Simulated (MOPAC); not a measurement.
**C2H3OSi (SMILES [C]#C[SiH2]O): PM7-HH**

Aim: the vertical ionisation energy of C2H3OSi at PM7-HH, from 2 runs. 

Program for the calculation: MOPAC 23.2.5.

12 further runs of the same task are left out: 1 that didn't finish, 11 set aside as unsound or not needed.

**1. The molecule**

C2H3OSi: 7 atoms, total charge 0, spin state doublet. As SMILES, `[C]#C[SiH2]O`. Geometry: optimised at PM7-HH. This is one conformer, not always the lowest.

Bond lengths: C1–C2 1.205 Å, C2–Si3 1.746 Å, Si3–O4 1.592 Å, Si3–H5 1.464 Å, Si3–H6 1.461 Å, O4–H7 0.957 Å. Angles: C1–C2–Si3 177.6°, C2–Si3–O4 112.8°, C2–Si3–H5 108.1°, C2–Si3–H6 110.4°, O4–Si3–H5 111.4°, O4–Si3–H6 105.1°, Si3–O4–H7 129.1°, H5–Si3–H6 109.0°.

**2. Vibrational wavenumbers at PM7-HH**

mol.mop reads:

```
doublet thermo(200,600,200) force uhf pm7-hh aux(precision=9) threads=1
frequencies of C2H3OSi

C      0.760858 +1    -2.336633 +1     0.810150 +1
C      0.508765 +1    -1.185841 +1     0.557515 +1
Si     0.079396 +1     0.460334 +1     0.166604 +1
O     -1.117650 +1     0.552789 +1    -0.878387 +1
H      1.277366 +1     1.137835 +1    -0.332003 +1
H     -0.401028 +1     1.157005 +1     1.358129 +1
H     -1.174189 +1     0.196260 +1    -1.765075 +1
```

The run is started by

```bash
mopac mol.mop
```

mol.out, cut to the lines that bear on the results:

```text
MOPAC v23.2.5
PM7-HH CALCULATION RESULTS
[...]
           Empirical Formula: C2 H3 O Si  =     7 atoms
      MOLECULAR POINT GROUP   :   C1
[...]
 DIPOLE           X         Y         Z       TOTAL
 POINT-CHG.     0.347    -1.624    -0.523     1.741
 HYBRID        -0.920     1.136    -0.573     1.570
 SUM           -0.573    -0.488    -1.095     1.329
          GRADIENT NORM =   0.01730
[...]
          ZERO POINT ENERGY      23.126 KCAL/MOL
[...]
 FREQUENCY           162.31         C 2 -- Si3         +35.3% (202.8%)     88.6%
[...]
 FREQUENCY           238.11         C 1 -- C 2         +33.2% (101.4%)      0.0%
[...]
 FREQUENCY          2290.29         Si3 -- H 5         +66.0% ( 82.1%)     99.2%
[...]
 FREQUENCY          2309.79         Si3 -- H 6         +66.4% ( 81.0%)     99.1%
[...]
 FREQUENCY          2396.70         C 1 -- C 2         +77.2% ( 99.7%)    100.0%
[...]
 FREQUENCY          2743.84         O 4 -- H 7         +99.6% ( 99.9%)     98.5%
[...]
   TEMP. (K)   PARTITION FUNCTION   H.O.F.    ENTHALPY  HEAT CAPACITY ENTROPY
                                   KCAL/MOL   CAL/MOLE    CAL/K/MOL  CAL/K/MOL
 298.00  VIB.     0.5237D+01                  1605.7451    11.9623     8.6787
         ROT.     0.5492D+05                   888.2803     2.9808    24.6686
         INT.     0.2876D+06                  2494.0254    14.9431    33.3473
         TRA.     0.5800D+27                  1480.4672     4.9680    38.7003
         TOT.                       48.892    3974.4925    19.9111    72.0477
 200.00  VIB.     0.2253D+01                   629.8638     7.7809     4.7634
         ROT.     0.3020D+05                   596.1613     2.9808    23.4799
[...]
           FORCE CONSTANT IN CARTESIAN COORDINATES (Millidynes/A)
    ATOM   CHEMICAL       X               Y               Z
   NUMBER   SYMBOL  FORCE CONSTANT  FORCE CONSTANT  FORCE CONSTANT
      1       C       20.024179        0.137978        0.138198
      2       C       22.274766        0.751891        0.685242
      3      Si        4.997518        5.890567        5.170060
      4       O        1.008113        4.553595        3.454330
      5       H        0.638407        1.794748        1.197989
      6       H        0.637437        0.341612        2.663324
      7       H        0.199682        1.614455        2.925072
[...]
 * JOB ENDED NORMALLY *
[...]
```

Run time: 0.24 s. Hardware: 1 thread of AMD EPYC 7R13 (Zen 3), shared host.

**3. The singlet cation: the energy at PM7-HH**

c2h3osi.mop reads:

```
PM7-HH 1SCF CHARGE=1 DISP SINGLET THREADS=1 AUX(PRECISION=6)
C2H3OSi energy

C 0.760858 1 -2.336633 1 0.810150 1
C 0.508765 1 -1.185841 1 0.557515 1
Si 0.079396 1 0.460334 1 0.166604 1
O -1.117650 1 0.552789 1 -0.878387 1
H 1.277366 1 1.137835 1 -0.332003 1
H -0.401028 1 1.157005 1 1.358129 1
H -1.174189 1 0.196260 1 -1.765075 1
```

The run is started by

```bash
mopac c2h3osi.mop
```

c2h3osi.out, cut to the lines that bear on the results:

```text
MOPAC v23.2.5
PM7-HH CALCULATION RESULTS
[...]
           Empirical Formula: C2 H3 O Si  =     7 atoms
      MOLECULAR POINT GROUP   :   C1
[...]
     SCF FIELD WAS ACHIEVED
[...]
     *    WARNING - An energy term is incorrect or missing!
     *    FINAL HEAT OF FORMATION     =    313.45100 KCAL/MOL
     *    SUM OF CONTRIBUTIONS TO HoF =    301.45100 KCAL/MOL
     *                     DIFFERENCE =     12.00000 KCAL/MOL
          TOTAL ENERGY            =       -668.32040 EV
          ELECTRONIC ENERGY       =      -1710.04421 EV
          CORE-CORE REPULSION     =       1041.72381 EV
          COSMO AREA              =        113.40 SQUARE ANGSTROMS
          COSMO VOLUME            =         99.78 CUBIC ANGSTROMS
          IONIZATION POTENTIAL    =         16.777820 EV
          HOMO LUMO ENERGIES (EV) =        -16.778-10.527
          NO. OF FILLED LEVELS    =         10
          MOLECULAR WEIGHT        =         71.1306         POINT GROUP:  C1
[...]
                             CARTESIAN COORDINATES
   1    C        0.760858000    -2.336633000     0.810150000
   2    C        0.508765000    -1.185841000     0.557515000
   3   Si        0.079396000     0.460334000     0.166604000
   4    O       -1.117650000     0.552789000    -0.878387000
   5    H        1.277366000     1.137835000    -0.332003000
   6    H       -0.401028000     1.157005000     1.358129000
   7    H       -1.174189000     0.196260000    -1.765075000
           Empirical Formula: C2 H3 O Si  =     7 atoms
      MOLECULAR POINT GROUP   :   C1
[...]
              NET ATOMIC CHARGES AND DIPOLE CONTRIBUTIONS
  ATOM NO.   TYPE          CHARGE      No. of ELECS.   s-Pop       p-Pop       d-Pop
    1          C           0.470680        3.5293     1.16846     2.36086
    2          C           0.023181        3.9768     1.25625     2.72057
    3         Si           0.421348        3.5787     0.88512     2.45615     0.23739
    4          O          -0.604747        6.6047     1.69912     4.90563
    5          H           0.132650        0.8673     0.86735
    6          H           0.149514        0.8505     0.85049
    7          H           0.407374        0.5926     0.59263
 DIPOLE           X         Y         Z       TOTAL
 POINT-CHG.     3.460    -2.932     1.666     4.831
 HYBRID        -0.126    -3.047    -0.331     3.067
 SUM            3.334    -5.979     1.335     6.974
[...]
 * JOB ENDED NORMALLY *
[...]
```

Run time: 0.06 s. Hardware: 1 thread of AMD EPYC 7R13 (Zen 3), shared host.

**4. What came out**

At PM7-HH:

| quantity | value |
| --- | --- |
| run 2, PM7-HH: heat of formation | 48.9 kcal/mol |
| run 2, PM7-HH: lowest harmonic wavenumber | 162 cm⁻¹ |
| run 2, PM7-HH: highest harmonic wavenumber | 2744 cm⁻¹ |
| run 2, PM7-HH: zero-point energy | 96.8 kJ/mol |
| singlet cation: total energy | -24.56032 Eh |
| singlet cation: HOMO energy | -16.78 eV |
| singlet cation: LUMO energy | -10.53 eV |
| singlet cation: HOMO–LUMO gap | 6.25 eV |
| singlet cation: dispersion energy | -0.88 kJ/mol |
| singlet cation: heat of formation | 313.5 kcal/mol |
| vertical ionisation energy (to the singlet cation) | 11.472 eV |

What this shows: The vertical ionisation energy comes to 11.47 eV (1107 kJ/mol). Only the singlet of the ionised species was computed; a triplet could lie lower. All 15 modes (run 2, PM7-HH) are real, so the shape is a minimum at this level.
